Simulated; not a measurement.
# CaY: candidate structures, part 4 of 4

3 trial structures of CaY are relaxed, then compared.

DFT PBE, scalar-relativistic, plane waves, PAW. Earlier steps stand in the parts before.

## (10) Full relaxation (candidate C)


input.yaml reads:

```yaml
crystal:
  lattice:
    - [0.0, 3.3056755084, 3.3056755084]
    - [3.3056755084, 0.0, 3.3056755084]
    - [3.3056755084, 3.3056755084, 0.0]
  atoms:
    - { symbol: Ca, position: [0.0, 0.0, 0.0] }
    - { symbol: "Y", position: [0.5, 0.5, 0.5] }
basis:
  ecutwfc: 420
kpoints:
  mp_grid: { grid: [14, 14, 14] }
hamiltonian:
  xc: pbe
scf:
  occupations: { method: gaussian, width: 0.1 }
output:
  forces: true
  stress: true
  eigenvalues: true
relax:
  adjacent_minimum: "off"
  f_tol: 0.01
  max_steps: 80
  cell: { stress_tol: 0.05 }
```

Started as:

```sh
$ dft run input.yaml --threads 1 --pin off --max-ram 2560MiB --backend cpu --events-out ev --progress --plain --runs-dir out
```

Output:

```text
Warning: RAYON_NUM_THREADS=1 ignored (pool sized by the plan → 1); use --threads N
Engine: dft, aarch64-unknown-linux-gnu
Pseudopotentials: kind: paw
Pseudopotential: Ca, paw, valence charge 10, recommended cutoff 420 eV (normal), Ca.paw
Pseudopotential: Y, paw, valence charge 11, recommended cutoff 420 eV (normal), Y.paw
Functional definition: PBE
  parameter kappa = 0.804
  parameter beta = 0.06672455060314922
  exchange = pbe_x(kappa = kappa, mu = beta*pi^2/3)
  correlation = pbe_c(beta = beta)
Crystal: 2 atoms, lattice volume = 72.245 Å³
Basis set: ecut = 420 eV, 1411 PW (Γ), exchange–correlation on 64×64×64 points (8 copies of the dense FFT grid, shifted against one another)
Bands: 15, of which v1, the nominal top of the filled ones, is band 11 counted from 1 (10 counted from 0)
Symmetry: 48 space group operations
Space group: Fm-3m (ITA 225), of the structure as read, at distance tolerance 4.2e-5 Å
k-points: 104 of 2744
Non-local potential: Ca, projectors of the file, l = 0: 3, l = 1: 2, l = 2: 2
Non-local potential: Y, projectors of the file, l = 0: 3, l = 1: 2, l = 2: 2, l = 3: 1
PAW form: soft (Blöchl's): semilocal exchange-correlation on the pseudo side does not see the compensation charge
PAW one-centre angular grid: Ca, 110 points (default); XC on 64 Gauss nodes
PAW one-centre angular grid: Y, 590 points (default); XC on 64 Gauss nodes
Initial density: superposition of atomic densities (neutral atoms: chi_scale 0, normalization atom), corrected by the library's trained network
Initial wavefunctions: pseudopotential atomic-orbital guess
Functional: x = pbe(κ = 0.804, μ = 0.2195149727645171), c = pbe(β = 0.06672455060314922)
SCF iter   1: F=—  HF=-5664.065460 eV  |F-HF|=—  |Δ(HF+E_count)|=         —  Δρ=2.96e-3  dr2=3.91e-3  ethr=1.77e-3  ⟨swp⟩=5.1  Hψ=8991  notcnv=0
preconditioner: auto → Kerker (q_TF=auto, 2.221 Å⁻¹)  [metal: Δε(μ)=0.009 eV  Ē_g=2.494 eV  σ=0.100 eV  W_gap=0.05  n_scr=14 (ndim 8)  ℏωp=9.8 eV  f_vac=0.000  D(μ)=3.21/eV (n_scr^D=26)]
SCF iter   2: F=—  HF=-5664.066177 eV  |F-HF|=—  |Δ(HF+E_count)|=   7.17e-4  Δρ=1.78e-3  dr2=1.30e-3  ethr=1.86e-5  ⟨swp⟩=1.3  Hψ=2485  notcnv=0
SCF iter   3: F=—  HF=-5664.067002 eV  |F-HF|=—  |Δ(HF+E_count)|=   8.25e-4  Δρ=2.95e-4  dr2=4.78e-5  ethr=6.19e-6  ⟨swp⟩=2.0  Hψ=1840  notcnv=0
SCF iter   4: F=—  HF=-5664.067045 eV  |F-HF|=—  |Δ(HF+E_count)|=   4.26e-5  Δρ=6.41e-5  dr2=3.77e-6  ethr=2.27e-7  ⟨swp⟩=2.1  Hψ=1895  notcnv=0
SCF iter   5: F=—  HF=-5664.067045 eV  |F-HF|=—  |Δ(HF+E_count)|=   7.65e-7  Δρ=1.24e-5  dr2=1.71e-7  ethr=1.80e-8  ⟨swp⟩=2.0  Hψ=1847  notcnv=0
SCF iter   6: F=-5664.067045 eV  HF=-5664.067045 eV  |F-HF|=3.14e-9  |Δ(HF+E_count)|=   2.98e-8  Δρ=3.10e-6  dr2=1.22e-8  ethr=4.76e-10  ⟨swp⟩=5.0  Hψ=6147  notcnv=0
SCF 1 converged in 6 iterations: F = -5664.067045 eV  dr2 = 1.22e-8
relax step   1: F+E_penalty+E_count = -5664.06704533 eV  Δ(F+E_penalty+E_count) = +0.000e0 eV  max|allowed force component| = 1.086e-28 eV/Å  Δτ_max = 0.0000 Å  P = +1.174 GPa  Ω = 72.245 Å³  (6 SCF iters, dr2 threshold 1.00e-7 eV, accepted)
Crystal: 2 atoms, lattice volume = 74.871 Å³
Basis set: ecut = 420 eV, 1459 PW (Γ), exchange–correlation on 64×64×64 points (8 copies of the dense FFT grid, shifted against one another)
Initial density: handed on by an earlier stage of this run
Initial wavefunctions: those handed on with the density
iter 1 solved again at ethr=1.66e-6 eV; its pass at ethr=3.10e-3 eV (dr2=3.49e-4 eV) is discarded
SCF iter   1: F=—  HF=-5664.079888 eV  |F-HF|=—  |Δ(HF+E_count)|=         —  Δρ=5.99e-4  dr2=3.39e-4  ethr=1.66e-6  ⟨swp⟩=2.0  Hψ=10159  notcnv=0
preconditioner: auto → Kerker (q_TF=auto, 2.207 Å⁻¹)  [metal: Δε(μ)=0.005 eV  Ē_g=2.441 eV  σ=0.100 eV  W_gap=0.03  n_scr=14 (ndim 8)  ℏωp=9.6 eV  f_vac=0.000  D(μ)=3.18/eV (n_scr^D=26)]
SCF iter   2: F=—  HF=-5664.079881 eV  |F-HF|=—  |Δ(HF+E_count)|=   6.72e-6  Δρ=3.65e-4  dr2=1.14e-4  ethr=1.62e-6  ⟨swp⟩=1.9  Hψ=1710  notcnv=0
SCF iter   3: F=—  HF=-5664.079904 eV  |F-HF|=—  |Δ(HF+E_count)|=   2.27e-5  Δρ=7.79e-5  dr2=4.95e-6  ethr=5.41e-7  ⟨swp⟩=2.1  Hψ=1926  notcnv=0
SCF iter   4: F=—  HF=-5664.079907 eV  |F-HF|=—  |Δ(HF+E_count)|=   2.76e-6  Δρ=1.27e-5  dr2=2.19e-7  ethr=2.36e-8  ⟨swp⟩=3.0  Hψ=2697  notcnv=0
SCF iter   5: F=-5664.079907 eV  HF=-5664.079907 eV  |F-HF|=8.86e-9  |Δ(HF+E_count)|=   4.57e-9  Δρ=4.49e-6  dr2=2.54e-8  ethr=9.52e-10  ⟨swp⟩=5.1  Hψ=6316  notcnv=0
SCF 2 converged in 5 iterations: F = -5664.079907 eV  dr2 = 2.54e-8
relax step   2: F+E_penalty+E_count = -5664.07990679 eV  Δ(F+E_penalty+E_count) = -1.286e-2 eV  max|allowed force component| = 8.217e-30 eV/Å  Δτ_max = 0.0000 Å  P = +0.421 GPa  Ω = 74.871 Å³  energy of the carried Pulay correction = -6.848e-5 eV  (5 SCF iters, dr2 threshold 2.00e-7 eV, accepted)
Crystal: 2 atoms, lattice volume = 76.421 Å³
iter 1 solved again at ethr=5.52e-7 eV; its pass at ethr=3.10e-3 eV (dr2=1.16e-4 eV) is discarded
SCF iter   1: F=—  HF=-5664.081972 eV  |F-HF|=—  |Δ(HF+E_count)|=         —  Δρ=3.33e-4  dr2=1.12e-4  ethr=5.52e-7  ⟨swp⟩=1.9  Hψ=10192  notcnv=0
preconditioner: auto → Kerker (q_TF=auto, 2.200 Å⁻¹)  [metal: Δε(μ)=0.008 eV  Ē_g=2.406 eV  σ=0.100 eV  W_gap=0.04  n_scr=14 (ndim 8)  ℏωp=9.5 eV  f_vac=0.000  D(μ)=3.12/eV (n_scr^D=26)]
SCF iter   2: F=—  HF=-5664.081966 eV  |F-HF|=—  |Δ(HF+E_count)|=   6.03e-6  Δρ=2.05e-4  dr2=3.83e-5  ethr=5.34e-7  ⟨swp⟩=1.9  Hψ=1701  notcnv=0
SCF iter   3: F=—  HF=-5664.081974 eV  |F-HF|=—  |Δ(HF+E_count)|=   8.08e-6  Δρ=4.44e-5  dr2=1.72e-6  ethr=1.83e-7  ⟨swp⟩=2.1  Hψ=1924  notcnv=0
SCF iter   4: F=-5664.081975 eV  HF=-5664.081975 eV  |F-HF|=1.34e-8  |Δ(HF+E_count)|=   8.86e-7  Δρ=7.34e-6  dr2=7.87e-8  ethr=9.52e-10  ⟨swp⟩=3.0  Hψ=6684  notcnv=0
SCF 3 converged in 4 iterations: F = -5664.081975 eV  dr2 = 7.87e-8
relax step   3: F+E_penalty+E_count = -5664.08197473 eV  Δ(F+E_penalty+E_count) = -2.068e-3 eV  max|allowed force component| = 1.068e-28 eV/Å  Δτ_max = 0.0000 Å  P = +0.020 GPa  Ω = 76.421 Å³  energy of the carried Pulay correction = -1.078e-4 eV  (4 SCF iters, dr2 threshold 2.00e-7 eV, accepted)
Initial wavefunctions: pseudopotential atomic-orbital guess (no wavefunctions were taken with the density)
iter 1 solved again at ethr=8.44e-9 eV; its pass at ethr=3.10e-3 eV (dr2=1.77e-6 eV) is discarded
SCF iter   1: F=—  HF=-5664.082085 eV  |F-HF|=—  |Δ(HF+E_count)|=         —  Δρ=4.29e-5  dr2=2.32e-7  ethr=8.44e-9  ⟨swp⟩=3.6  Hψ=14391  notcnv=0
preconditioner: auto → Kerker (q_TF=auto, 2.200 Å⁻¹)  [metal: Δε(μ)=0.005 eV  Ē_g=2.407 eV  σ=0.100 eV  W_gap=0.03  n_scr=14 (ndim 8)  ℏωp=9.5 eV  f_vac=0.000  D(μ)=3.12/eV (n_scr^D=26)]
SCF iter   2: F=—  HF=-5664.082082 eV  |F-HF|=—  |Δ(HF+E_count)|=   3.03e-6  Δρ=2.22e-5  dr2=8.06e-8  ethr=1.10e-9  ⟨swp⟩=1.0  Hψ=1560  notcnv=0
SCF iter   3: F=—  HF=-5664.082082 eV  |F-HF|=—  |Δ(HF+E_count)|=   2.33e-7  Δρ=1.88e-6  dr2=4.41e-9  ethr=3.84e-10  ⟨swp⟩=2.1  Hψ=2426  notcnv=0
SCF iter   4: F=—  HF=-5664.082082 eV  |F-HF|=—  |Δ(HF+E_count)|=  1.27e-11  Δρ=4.76e-7  dr2=3.04e-10  ethr=2.10e-11  ⟨swp⟩=1.5  Hψ=1622  notcnv=0
SCF iter   5: F=-5664.082082 eV  HF=-5664.082082 eV  |F-HF|=0.00e0  |Δ(HF+E_count)|=  1.82e-11  Δρ=6.56e-8  dr2=2.32e-12  ethr=1.00e-12  ⟨swp⟩=4.7  Hψ=6941  notcnv=0
SCF 4 converged in 5 iterations: F = -5664.082082 eV  dr2 = 2.32e-12
relax step   4: F+E_penalty+E_count = -5664.08208193 eV  Δ(F+E_penalty+E_count) = -1.072e-4 eV  max|allowed force component| = 1.286e-28 eV/Å  Δτ_max = 0.0000 Å  P = +0.020 GPa  Ω = 76.421 Å³  stress off target by 1.99e-2 GPa  SCF on the basis re-selected at this cell (its energy is not comparable with the rows above)  (5 SCF iters)
basis re-selected at this cell: Δ(F+E_penalty+E_count) = -1.072e-4 eV, ΔP = +0.000 GPa vs the last step (what re-selecting the basis moved, of the pressure what is left beyond the Pulay correction that the steps carried, after the strain that the cell walked since its last selection, with what the two solves' SCF thresholds leave and, on support functions, any second-order correction that the steps lacked; it is no measure of the basis error at this ecutwfc). This SCF's stress stands 1.99e-2 GPa from its target on what of the cell is left free (relax.cell.stress_tol is 5.00e-2 GPa) and its largest allowed force component is 1.29e-28 eV/Å (relax.f_tol is 1.00e-2 eV/Å): within both
SCF converged after 5 iterations
Free energy (F): -5664.082082 eV
Harris-Foulkes:  -5664.082082 eV  (|F-HF|=0.00e0)
Internal energy: -5664.066482 eV  (E = F + TS)
E sigma→0 (E₀):  -5664.074282 eV
Entropy (-TS):   -0.015600 eV (-7.800 meV/atom)
Fermi energy:    6.730927 eV
--- Per-component energies (eV) ---
  E_band       = -314.203900
  E_kinetic    = 579.939077
  E_local      = -1530.783655  (includes V_loc(G=0)·N_el)
  E_nonlocal   = 114.231567
  E_hartree    = 503.672863
  E_xc         = -308.203831
  E_vxc        = -367.095401  (∫ρ·V_xc dr)
  E_paw        = -3683.717145  (= ΣΔE_a)
  E_vpaw       = -117.841222  (= ΣTr[D̂ρ^β])
  E_aug_tail   = -0.000003  (compensation charges beyond the density's cutoff)
  E_ewald      = -1339.205354
  E_smearing   = -0.015600  (= −TS)
  E_closure    = 0.000000  (closes the sum)
  Σ components = -5664.082082   (vs F -5664.082082, Δ=0.00e0)
--- Forces (eV/Å), atoms counted from 1 ---
  atom   1  Ca     0.00000000    -0.00000000    -0.00000000
  atom   2  Y     -0.00000000     0.00000000     0.00000000
  max |Σ_I F_I| component: 2.48e-28 eV/Å
--- Stress (GPa, compression-positive) ---
        0.019939       0.000000       0.000000
        0.000000       0.019939       0.000000
        0.000000       0.000000       0.019939
  P = ⅓ Tr σ = 0.0199 GPa (0.199 kbar)
--- Band table (eV; the first three rows and the last of 104) ---
  k-point 0: bands = ["-37.0056", "-34.9074", "-16.9846", "-16.9846", "-16.9846", "-15.9113", "-15.9113", "-15.9113", "2.4761", "6.6258", "6.6258", "6.6258", "6.7160", "6.7160", "11.2735"]
  k-point 1: bands = ["-37.0055", "-34.9074", "-16.9849", "-16.9839", "-16.9839", "-15.9133", "-15.9126", "-15.9126", "2.5400", "6.5902", "6.6658", "6.6658", "6.7442", "6.7442", "11.1883"]
  k-point 2: bands = ["-37.0052", "-34.9075", "-16.9856", "-16.9820", "-16.9820", "-15.9189", "-15.9164", "-15.9164", "2.7296", "6.4928", "6.7655", "6.7655", "6.8465", "6.8465", "10.9463"]
  k-point 103: bands = ["-37.0031", "-34.9079", "-17.0251", "-17.0185", "-16.9773", "-15.9401", "-15.9010", "-15.8992", "5.8294", "5.8526", "6.0216", "6.4483", "7.6638", "8.6390", "9.0564"]
--- Relaxed structure (3 steps of the walk, 3 accepted, 1 SCFs on fresh bases) ---
  F+E_penalty+E_count = -5664.08208193 eV   max|allowed force component| = 1.286e-28 eV/Å   (the final SCF, on the basis selected at the relaxed cell)
  cell:  # Å, volume = 76.4210 Å³
    - [2.362862772790994e-34, 3.3681717621330844, 3.3681717621330844]
    - [3.3681717621330844, 8.604693513088095e-34, 3.3681717621330844]
    - [3.3681717621330844, 3.3681717621330844, -3.6941447238493025e-34]
  atoms:
    - { symbol: Ca, position: [1.5536350050078092e-34, -2.4275546953220416e-34, -6.797153146942833e-35] }
    - { symbol: Y, position: [0.5000000000000001, 0.5000000000000001, 0.5000000000000001] }
```

It took 26 s on 1 thread of Arm Neoverse V1, shared host; peak memory 0.41 GiB.

The steps of the relaxation:

```
step  energy from step 1 (eV/cell)  largest force component (eV/Å)  pressure (GPa)  volume (Å³)
   1                        0.0000                          0.0000            1.17        72.25
   2                       -0.0129                          0.0000            0.42        74.87
   3                       -0.0149                          0.0000            0.02        76.42
   4                       -0.0150                          0.0000            0.02        76.42
```

Step 1 is the start. Step 4 repeats the geometry before it on a plane-wave basis chosen anew for that cell, so its energy need not be comparable with the rows above.

Lengths and angles in the start's conventional setting:

|  | before | after | change |
| --- | --- | --- | --- |
| a (Å) | 6.611 | 6.736 | +1.9 % |
| b (Å) | 6.611 | 6.736 | +1.9 % |
| c (Å) | 6.611 | 6.736 | +1.9 % |
| volume (Å³/atom) | 36.12 | 38.21 | +5.8 % |
| shortest distance (Å) | 3.306 | 3.368 | +1.9 % |
| space group (0.01 Å) | Fm-3m | Fm-3m | same |

Forces and stress were held to the start's 48 operations: a distortion of lower symmetry was not tested.

## (11) Variant: n_extra_bands 16

input.yaml reads:

```yaml
crystal:
  lattice:
    - [0.0, 3.3681717621, 3.3681717621]
    - [3.3681717621, 0.0, 3.3681717621]
    - [3.3681717621, 3.3681717621, 0.0]
  atoms:
    - { symbol: Ca, position: [0.0, 0.0, 0.0] }
    - { symbol: "Y", position: [0.5, 0.5, 0.5] }
basis:
  ecutwfc: 420
kpoints:
  mp_grid: { grid: [14, 14, 14] }
hamiltonian:
  xc: pbe
scf:
  occupations: { method: gaussian, width: 0.1 }
  n_extra_bands: 16
output:
  forces: true
  eigenvalues: true
  stress: true
```

Started as:

```sh
$ dft run input.yaml --threads 1 --pin off --max-ram 2560MiB --backend cpu --events-out ev --progress --plain --runs-dir out
```

Output, shortened:

```text
Warning: RAYON_NUM_THREADS=1 ignored (pool sized by the plan → 1); use --threads N
scf.n_extra_bands = 16 over 11 filled bands (N_el = 21.0): the run solves 27 bands
[...]
[... 4 set-up lines as earlier in the session ...]
[...]
Crystal: 2 atoms, lattice volume = 76.421 Å³
[...]
Entropy (-TS):   -0.015601 eV (-7.800 meV/atom)
Fermi energy:    6.730909 eV
[...]
--- Forces (eV/Å), atoms counted from 1 ---
  atom   1  Ca    -0.00000000     0.00000000     0.00000000
  atom   2  Y      0.00000000    -0.00000000    -0.00000000
[...]
--- Stress (GPa, compression-positive) ---
        0.019935       0.000000      -0.000000
        0.000000       0.019935      -0.000000
       -0.000000       0.000000       0.019935
  P = ⅓ Tr σ = 0.0199 GPa (0.199 kbar)
--- Band table (eV; the first three rows and the last of 104) ---
[... band rows left out ...]
[...]
```

Run time: 8.5 s. Hardware: 1 thread of Arm Neoverse V1, shared host; peak memory 0.44 GiB.

| run | ending | energy change | pressure (GPa) | gap (eV) | force (eV/Å) | cycles | time |
| --- | --- | --- | --- | --- | --- | --- | --- |
| step 10 | converged | 0 | 0.0 | 0.00 | 0.00 | - | 26 s |
| variant | converged | 0.0 meV/atom | 0.0 | 0.00 | 0.00 | 6 | 8.5 s |

With the changed band count the energy agrees within 0.5 meV/atom.

## (12) Results

The summary covers parts 1 to 4.

Formation energies count from the elements, computed with the same settings in runs not shown here.

| candidate | start | space group at the end | atoms | volume (Å³/atom) | energy above the lowest (meV/atom) | gap on the mesh (eV) | formation energy (eV/atom) |
| --- | --- | --- | --- | --- | --- | --- | --- |
| A | CuAu (L1_0) type (P4/mmm, No. 123) | P4/mmm | 2 | 36.16 | 0.0 | 0.00 | +0.176 |
| B | BeAu type (P2_13, No. 198) | P2_13 | 8 | 36.72 | 101.3 | 0.00 | +0.277 |
| C | rock salt type (Fm-3m, No. 225) | Fm-3m | 2 | 38.21 | 552.3 | 0.00 | +0.728 |

What this shows: The lowest is A, in P4/mmm; B follows 101 meV/atom higher. Other structures, not tried here, may lie lower. The lowest formation energy here, +0.18 eV/atom, is positive, so the elements lie lower than the structures tried; another structure of the compound can lie lower.
